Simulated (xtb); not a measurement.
**triplet C2H2BClO: a chain of runs**

Aim: a geometry optimisation (triplet C2H2BClO, GFN0-xTB), then the harmonic vibrations (triplet C2H2BClO, GFN0-xTB) of C2H2BClO. 

Program for the calculation: xtb 6.7.1.

7 further runs of the same task are left out: 1 that didn't finish, 6 set aside as unsound or not needed.

**1. The system as given**

The species is C2H2BClO (7 atoms), meant as a triplet with charge 0. As SMILES of the parent species, `ClBC1=CO1`. The shape comes from a force field and isn't a relaxed structure. This is one conformer, not always the lowest. That shape belongs to the parent species and isn't relaxed for this state. The run starts from this shape.

Bond lengths: Cl1–B2 1.784 Å, B2–C3 1.558 Å, C3–C4 1.427 Å, C3–O5 1.371 Å, C4–O5 1.420 Å, B2–H6 1.170 Å, C4–H7 1.043 Å. Angles: Cl1–B2–C3 120.1°, B2–C3–C4 146.7°, B2–C3–O5 152.2°, C4–C3–O5 60.9°, C3–C4–O5 57.6°, C3–O5–C4 61.5°, Cl1–B2–H6 119.0°, C3–B2–H6 120.9°, C3–C4–H7 150.9°, O5–C4–H7 151.0°.

**2. A structure relaxation at GFN0-xTB (run 1)**

.CHRG

```
0
```

.UHF

```
2
```

coord

```
$coord
     -4.067446510645      0.942595390963      3.096883173037  cl
     -1.181834718341     -0.439739269200      2.032967364872  b
     -0.061038153825      0.313505564075     -0.582602564222  c
      2.003676609941      0.077856716335     -2.301686419794  c
     -0.088817127857      1.687903374516     -2.778086375812  o
     -0.154768569607     -1.905977769298      3.330264349428  h
      3.666068681774     -0.804645383866     -2.884100011404  h
$end
```

Command:

```bash
$ xtb coord --dipole --gfn0 -o vtight --parallel 1 > coord.out 2> xtb.err
```

What it wrote:

```text
* xtb version 6.7.1
   ID    Z sym.   atoms
    1   17 cl     1
    2    5 b      2
    3    6 c      3, 4
    4    8 o      5
    5    1 h      6, 7

           -------------------------------------------------
          |                Calculation Setup                |
           -------------------------------------------------

          program call               : xtb coord --dipole --gfn0 -o vtight --parallel 1
          coordinate file            : coord
          omp threads                :                     1

########################################################################
[WARNING] Please study the warnings concerning your input carefully
-1- prog_main_parseArguments: The use of '--gfn0' is discouraged, please use '--gfn 0' next time
########################################################################

           -------------------------------------------------
          |                 G F N 0 - x T B                 |
           -------------------------------------------------

      * Hamiltonian:
        H0-scaling (s, p, d)           2.000000    2.486800    2.270000
        zeta-weighting                 1.000000
      * Dispersion:
        s8                             2.850000
        a1                             0.800000
        a2                             4.600000
        s9                             0.000000
      * Repulsion:
        kExp                           1.500000
        rExp                           1.000000
      * Coulomb:
        alpha                          0.000000
        third order                    atomic
        anisotropic                    false
      * Polar bond correction:
        rad-shift                      0.053700
        strength                      -0.012900
        en-exp                         3.484700
        en-scale                       0.509700

          ...................................................
          :                      SETUP                      :
          :.................................................:
          :  # basis functions                  30          :
          :  # atomic orbitals                  29          :
          :  # shells                           15          :
          :  # electrons                        26          :
          :  electronic temp.          300.0000000     K    :
          :  accuracy                    1.0000000          :
          :  -> integral cutoff          0.2500000E+02      :
          :  -> integral neglect         0.1000000E-07      :
          ...................................................
  Checking positiv definite overlap ...  done.

         #    Occupation            Energy/Eh            Energy/eV
      -------------------------------------------------------------
         1        2.0000           -0.9709428             -26.4207
       ...           ...                  ...                  ...
         8        2.0000           -0.4863916             -13.2354
         9        2.0000           -0.4815684             -13.1041
        10        2.0000           -0.4584058             -12.4739
[... 8 lines of this table left out ...]
        19                         -0.1013937              -2.7591
       ...                                ...                  ...
        29                          0.6172522              16.7963
      -------------------------------------------------------------
                  HL-Gap            0.1124783 Eh            3.0607 eV
             Fermi-level            0.0000000 Eh            0.0000 eV

 EHT (total)                   0 d,  0 h,  0 min,  0.001 sec
 EHT setup                      ...        0 min,  0.000 sec (  3.314%)
 Coordination number            ...        0 min,  0.000 sec (  2.001%)
 EEQ model density              ...        0 min,  0.000 sec (  2.044%)
 D4 Dispersion                  ...        0 min,  0.000 sec (  6.967%)
 Integral evaluation            ...        0 min,  0.000 sec ( 25.093%)
 Cholesky factorization         ...        0 min,  0.000 sec (  1.485%)
 Zeroth order Hamiltonian       ...        0 min,  0.000 sec ( 14.101%)
 Gradient calculation           ...        0 min,  0.000 sec ( 38.494%)

         :::::::::::::::::::::::::::::::::::::::::::::::::::::
         ::                     SUMMARY                     ::
         :::::::::::::::::::::::::::::::::::::::::::::::::::::
         :: total energy             -14.043252719948 Eh    ::
         :: gradient norm              0.090704583409 Eh/a0 ::
         :: HOMO-LUMO gap              3.060690816451 eV    ::
         ::.................................................::
         :: H0 energy                -14.088887526191 Eh    ::
         :: repulsion energy           0.104715476874 Eh    ::
         :: electrostat energy        -0.018994141217 Eh    ::
         :: -> Gsolv                   0.000000000000 Eh    ::
         ::    -> Gsasa                0.000000000000 Eh    ::
         ::    -> Gshift               0.000000000000 Eh    ::
         :: dispersion energy         -0.001658052950 Eh    ::
         :: short-range corr.         -0.038428476463 Eh    ::
         :: add. restraining           0.000000000000 Eh    ::
         :: total charge               0.000000000000 e     ::
         :::::::::::::::::::::::::::::::::::::::::::::::::::::

[... 26 lines left out ...]
          :   energy convergence         0.1000000E-06 Eh   :
          :   grad. convergence          0.2000000E-03 Eh/α :
[... 20 lines left out ...]
 * total energy  :   -14.0432527 Eh     change        0.0000000E+00 Eh
[... 8 lines left out ...]
 * total energy  :   -14.0532211 Eh     change       -0.9968413E-02 Eh
[... 8 lines left out ...]
 * total energy  :   -14.0415219 Eh     change        0.1169923E-01 Eh
[... 8 lines left out ...]
 * total energy  :   -14.0605802 Eh     change       -0.1905833E-01 Eh
[... 8 lines left out ...]
 * total energy  :   -14.0607050 Eh     change       -0.1248004E-03 Eh
[... 8 lines left out ...]
 * total energy  :   -14.0633467 Eh     change       -0.2641676E-02 Eh
[... 8 lines left out ...]
 * total energy  :   -14.0638465 Eh     change       -0.4998337E-03 Eh
[... 8 lines left out ...]
 * total energy  :   -14.0640344 Eh     change       -0.1878566E-03 Eh
[... 8 lines left out ...]
 * total energy  :   -14.0644280 Eh     change       -0.3936423E-03 Eh
[... 8 lines left out ...]
 * total energy  :   -14.0645066 Eh     change       -0.7859662E-04 Eh
[... 8 lines left out ...]
 * total energy  :   -14.0645536 Eh     change       -0.4699640E-04 Eh
[... 8 lines left out ...]
 * total energy  :   -14.0645858 Eh     change       -0.3219712E-04 Eh
[... 8 lines left out ...]
 * total energy  :   -14.0645927 Eh     change       -0.6912055E-05 Eh
[... 8 lines left out ...]
 * total energy  :   -14.0645971 Eh     change       -0.4381030E-05 Eh
[... 8 lines left out ...]
 * total energy  :   -14.0645979 Eh     change       -0.7930486E-06 Eh
[... 8 lines left out ...]
 * total energy  :   -14.0645980 Eh     change       -0.1139981E-06 Eh
[... 8 lines left out ...]
 * total energy  :   -14.0645982 Eh     change       -0.1886036E-06 Eh
[... 8 lines left out ...]
 * total energy  :   -14.0645985 Eh     change       -0.3080346E-06 Eh
[... 8 lines left out ...]
 * total energy  :   -14.0645992 Eh     change       -0.6512147E-06 Eh
[... 8 lines left out ...]
 * total energy  :   -14.0646005 Eh     change       -0.1300080E-05 Eh
[... 19 lines left out ...]
 * total energy  :   -14.0646024 Eh     change       -0.1971508E-05 Eh
[... 8 lines left out ...]
 * total energy  :   -14.0646016 Eh     change        0.8692248E-06 Eh
[... 8 lines left out ...]
 * total energy  :   -14.0650899 Eh     change       -0.4883676E-03 Eh
[... 8 lines left out ...]
 * total energy  :   -14.0651704 Eh     change       -0.8044045E-04 Eh
[... 8 lines left out ...]
 * total energy  :   -14.0652591 Eh     change       -0.8866293E-04 Eh
[... 8 lines left out ...]
 * total energy  :   -14.0653096 Eh     change       -0.5051184E-04 Eh
[... 8 lines left out ...]
 * total energy  :   -14.0653337 Eh     change       -0.2416243E-04 Eh
[... 8 lines left out ...]
 * total energy  :   -14.0653498 Eh     change       -0.1610585E-04 Eh
[... 8 lines left out ...]
 * total energy  :   -14.0653578 Eh     change       -0.7924513E-05 Eh
[... 8 lines left out ...]
 * total energy  :   -14.0653603 Eh     change       -0.2579544E-05 Eh
[... 8 lines left out ...]
 * total energy  :   -14.0653611 Eh     change       -0.7291599E-06 Eh
[... 8 lines left out ...]
 * total energy  :   -14.0653613 Eh     change       -0.2379280E-06 Eh
[... 8 lines left out ...]
 * total energy  :   -14.0653614 Eh     change       -0.6718341E-07 Eh
[... 4 lines left out ...]
   *** GEOMETRY OPTIMIZATION CONVERGED AFTER 33 ITERATIONS ***
[... 2 lines left out ...]
 total energy gain   :        -0.0221087 Eh      -13.8734 kcal/mol
[... 15 lines left out ...]
 final structure:
[... 36 lines left out ...]
          |                Final Singlepoint                |
[... 31 lines left out ...]
 EHT (total)                   0 d,  0 h,  0 min,  0.001 sec
 EHT setup                      ...        0 min,  0.000 sec (  2.177%)
 Coordination number            ...        0 min,  0.000 sec (  0.677%)
 EEQ model density              ...        0 min,  0.000 sec (  1.033%)
 D4 Dispersion                  ...        0 min,  0.000 sec (  3.306%)
 Integral evaluation            ...        0 min,  0.000 sec ( 31.329%)
 Cholesky factorization         ...        0 min,  0.000 sec (  0.735%)
 Zeroth order Hamiltonian       ...        0 min,  0.000 sec ( 10.585%)
 Gradient calculation           ...        0 min,  0.000 sec ( 44.321%)

         :::::::::::::::::::::::::::::::::::::::::::::::::::::
         ::                     SUMMARY                     ::
         :::::::::::::::::::::::::::::::::::::::::::::::::::::
         :: total energy             -14.065361370079 Eh    ::
         :: gradient norm              0.000044509882 Eh/a0 ::
         :: HOMO-LUMO gap              4.066259037055 eV    ::
         ::.................................................::
         :: H0 energy                -14.120559169243 Eh    ::
         :: repulsion energy           0.113210819654 Eh    ::
         :: electrostat energy        -0.019099520808 Eh    ::
         :: -> Gsolv                   0.000000000000 Eh    ::
         ::    -> Gsasa                0.000000000000 Eh    ::
         ::    -> Gshift               0.000000000000 Eh    ::
         :: dispersion energy         -0.001682906291 Eh    ::
         :: short-range corr.         -0.037230593391 Eh    ::
         :: add. restraining           0.000000000000 Eh    ::
         :: total charge              -0.000000000000 e     ::
         :::::::::::::::::::::::::::::::::::::::::::::::::::::

           -------------------------------------------------
          |                Property Printout                |
           -------------------------------------------------

    * Orbital Energies and Occupations

         #    Occupation            Energy/Eh            Energy/eV
      -------------------------------------------------------------
         1        2.0000           -0.9710165             -26.4227
         2        2.0000           -0.6929457             -18.8560
         3        2.0000           -0.6014982             -16.3676
[... 21 lines of this table left out ...]
        25                          0.0888566               2.4179
       ...                                ...                  ...
        29                          0.5210512              14.1785
      -------------------------------------------------------------
                  HL-Gap            0.1494323 Eh            4.0663 eV
             Fermi-level            0.0000000 Eh            0.0000 eV

     #   Z          covCN         q      C6AA      α(0)
     1  17 cl       0.832    -0.145   101.621    15.409
     2   5 b        2.663    -0.024    37.602    10.044
     3   6 c        2.749     0.166    25.789     8.289
     4   6 c        2.757    -0.016    29.980     8.938
     5   8 o        1.705    -0.223    17.550     5.668
     6   1 h        0.935     0.117     1.638     2.001
     7   1 h        0.925     0.125     1.570     1.959

 Mol. C6AA /au·bohr⁶  :       1116.951041
 Mol. C8AA /au·bohr⁸  :      35296.969598
 Mol. α(0) /au        :         52.308137

Wiberg/Mayer (AO) data.
largest (>0.10) Wiberg bond orders for each atom

 ---------------------------------------------------------------------------
     #   Z sym  total        # sym  WBO       # sym  WBO       # sym  WBO
 ---------------------------------------------------------------------------
     1  17 cl   0.967 --     2 b    0.885
     2   5 b    3.071 --     3 c    1.205     1 cl   0.885     6 h    0.875
     3   6 c    3.553 --     2 b    1.205     5 o    1.172     4 c    1.130
     4   6 c    3.354 --     5 o    1.172     3 c    1.130     7 h    0.984
     5   8 o    2.435 --     3 c    1.172     4 c    1.172
     6   1 h    0.899 --     2 b    0.875
     7   1 h    1.017 --     4 c    0.984
 ---------------------------------------------------------------------------

Topologies differ in total number of bonds
Writing topology from bond orders to xtbtopo.mol

 dipole moment from electron density (au)
     X       Y       Z
   0.4115   0.1740  -1.1275  total (Debye):    3.083

           -------------------------------------------------
          |                Geometry Summary                 |
           -------------------------------------------------

      molecular mass/u    :       88.3007239
   center of mass at/Å    :       -0.7540747       0.3222974       0.2779359
  moments of inertia/u·Å² :        0.2832932E+02   0.2500523E+03   0.2772636E+03
rotational constants/cm⁻¹ :        0.5950595E+00   0.6741642E-01   0.6080002E-01

 * 7 selected distances

     #   Z          #   Z                                           value/Å
     1  17 cl       2   5 b                                       1.7447197 (max)
     2   5 b        3   6 c                                       1.4761352
     3   6 c        4   6 c                                       1.4195697
     3   6 c        5   8 o                                       1.3603690
     4   6 c        5   8 o                                       1.3787622
     2   5 b        6   1 h                                       1.1811420
     4   6 c        7   1 h                                       1.0876072 (min)

 * 6 distinct bonds (by element types)

   Z      Z             #   av. dist./Å        max./Å        min./Å
   1 H    5 B           1     1.1811420     1.1811420     1.1811420
   1 H    6 C           1     1.0876072     1.0876072     1.0876072
   5 B    6 C           1     1.4761352     1.4761352     1.4761352
   6 C    6 C           1     1.4195697     1.4195697     1.4195697
   6 C    8 O           2     1.3695656     1.3787622     1.3603690
   5 B   17 Cl          1     1.7447197     1.7447197     1.7447197

optimized geometry written to: xtbopt.coord

           -------------------------------------------------
          | TOTAL ENERGY              -14.065361370079 Eh   |
          | GRADIENT NORM               0.000044509882 Eh/α |
          | HOMO-LUMO GAP               4.066259037055 eV   |
           -------------------------------------------------

------------------------------------------------------------------------
------------------------------------------------------------------------
 total:
 * wall-time:     0 d,  0 h,  0 min,  0.036 sec
 *  cpu-time:     0 d,  0 h,  0 min,  0.036 sec
 * ratio c/w:     1.000 speedup
 SCF:
 * wall-time:     0 d,  0 h,  0 min,  0.001 sec
 *  cpu-time:     0 d,  0 h,  0 min,  0.001 sec
 * ratio c/w:     0.999 speedup
 ANC optimizer:
 * wall-time:     0 d,  0 h,  0 min,  0.029 sec
 *  cpu-time:     0 d,  0 h,  0 min,  0.029 sec
 * ratio c/w:     1.000 speedup
```

Standard error:

```text
normal termination of xtb
```

It took 0.054 s on 1 thread of Intel Xeon 6975P-C (Granite Rapids), shared host.

Steps, from the record of the run:

```
step  energy from the first frame kept (eV)
   0                                 0.0000
   2                                 0.0471
   4                                -0.4749
   6                                -0.5604
   8                                -0.5762
  10                                -0.5796
  12                                -0.5807
  14                                -0.5808
  16                                -0.5808
  18                                -0.5809
  20                                -0.5810
  22                                -0.5942
  24                                -0.5988
  26                                -0.6009
  28                                -0.6015
  30                                -0.6016
  32                                -0.6016
```

After the run. Bond lengths: Cl1–B2 1.745 Å, B2–C3 1.476 Å, C3–C4 1.420 Å, C3–O5 1.360 Å, C4–O5 1.379 Å, B2–H6 1.181 Å, C4–H7 1.088 Å. Angles: Cl1–B2–C3 122.2°, B2–C3–C4 160.0°, B2–C3–O5 140.0°, C4–C3–O5 59.4°, C3–C4–O5 58.2°, C3–O5–C4 62.4°, Cl1–B2–H6 119.9°, C3–B2–H6 117.9°, C3–C4–H7 128.1°, O5–C4–H7 120.3°.

**3. Multiplicity 3: the harmonic vibrations at GFN0-xTB (run 2)**

struc.tmol

```
$coord
     -4.157643138573      0.785804814403      2.604420544959  cl
     -1.136084448864     -0.396199979289      2.018321987407  b
      0.264202609484      0.200140893859     -0.319382612323  c
      2.299173084048      0.415909822769     -2.053924427595  c
      0.013209185611      1.597423287669     -2.462558804784  o
     -0.156280350507     -1.738510240133      3.508333242151  h
      2.989263270239     -0.993107770275     -3.381570413712  h
$end
```

Command:

```bash
$ xtb -u 2 --gfn 0 --hess --dipole -P 1 -- struc.tmol | tee run.log
```

What it wrote (excerpt; [...] marks lines left out):

```text
* xtb version 6.7.1
[...]
          :  # basis functions                  30          :
[...]
          :  # electrons                        26          :
[...]
 Zeroth order Hamiltonian       ...        0 min,  0.000 sec ( 14.546%)
[...]
         ::                     SUMMARY                     ::
         :::::::::::::::::::::::::::::::::::::::::::::::::::::
         :: total energy             -14.065361369736 Eh    ::
         :: gradient norm              0.000046706576 Eh/a0 ::
         :: HOMO-LUMO gap              4.066232279685 eV    ::
         ::.................................................::
         :: H0 energy                -14.120559144431 Eh    ::
         :: repulsion energy           0.113210865695 Eh    ::
         :: electrostat energy        -0.019099525318 Eh    ::
         :: -> Gsolv                   0.000000000000 Eh    ::
         ::    -> Gsasa                0.000000000000 Eh    ::
         ::    -> Gshift               0.000000000000 Eh    ::
         :: dispersion energy         -0.001682906755 Eh    ::
         :: short-range corr.         -0.037230658926 Eh    ::
         :: add. restraining           0.000000000000 Eh    ::
         :: total charge              -0.000000000000 e     ::
         :::::::::::::::::::::::::::::::::::::::::::::::::::::
[...]
        14        1.0000           -0.3400782              -9.2540 (HOMO)
        15                         -0.1906469              -5.1878 (LUMO)
[...]
     #   Z          covCN         q      C6AA      α(0)
     1  17 cl       0.832    -0.145   101.621    15.409
     2   5 b        2.663    -0.024    37.602    10.044
     3   6 c        2.749     0.166    25.789     8.289
     4   6 c        2.757    -0.016    29.980     8.938
     5   8 o        1.705    -0.223    17.550     5.668
     6   1 h        0.935     0.117     1.638     2.001
     7   1 h        0.925     0.126     1.570     1.959
[...]
          | TOTAL ENERGY              -14.065361369736 Eh   |
          | TOTAL ENTHALPY            -14.024412496078 Eh   |
          | TOTAL FREE ENERGY         -14.060709849407 Eh   |
          | GRADIENT NORM               0.000046706576 Eh/α |
[...]
```

Standard error:

```text
normal termination of xtb
```

It also wrote vibspectrum:

```text
$vibrational spectrum
#  mode     symmetry     wave number   IR intensity    selection rules
#                         cm**(-1)      (km*mol⁻¹)        IR
     1                      -0.00         0.00000          -
     2                      -0.00         0.00000          -
     3                      -0.00         0.00000          -
     4                       0.00         0.00000          -
     5                       0.00         0.00000          -
     6                       0.00         0.00000          -
     7        a            113.33         0.49571         YES
     8        a            117.41         0.25220         YES
     9        a            201.34         0.45386         YES
    10        a            366.25         2.11043         YES
    11        a            598.70         8.85437         YES
    12        a            656.08         0.49491         YES
    13        a            796.94         0.25820         YES
    14        a            853.86        10.40833         YES
    15        a            884.04         8.85442         YES
    16        a           1026.55         7.20834         YES
    17        a           1082.12         0.72883         YES
    18        a           1248.12         0.87810         YES
    19        a           1721.61         0.07348         YES
    20        a           2344.95         5.40894         YES
    21        a           3040.01        17.49878         YES
$end
```

Run time: 0.062 s. Hardware: 1 thread of Intel Xeon 6975P-C (Granite Rapids), shared host.

[end of part 1 of 2]
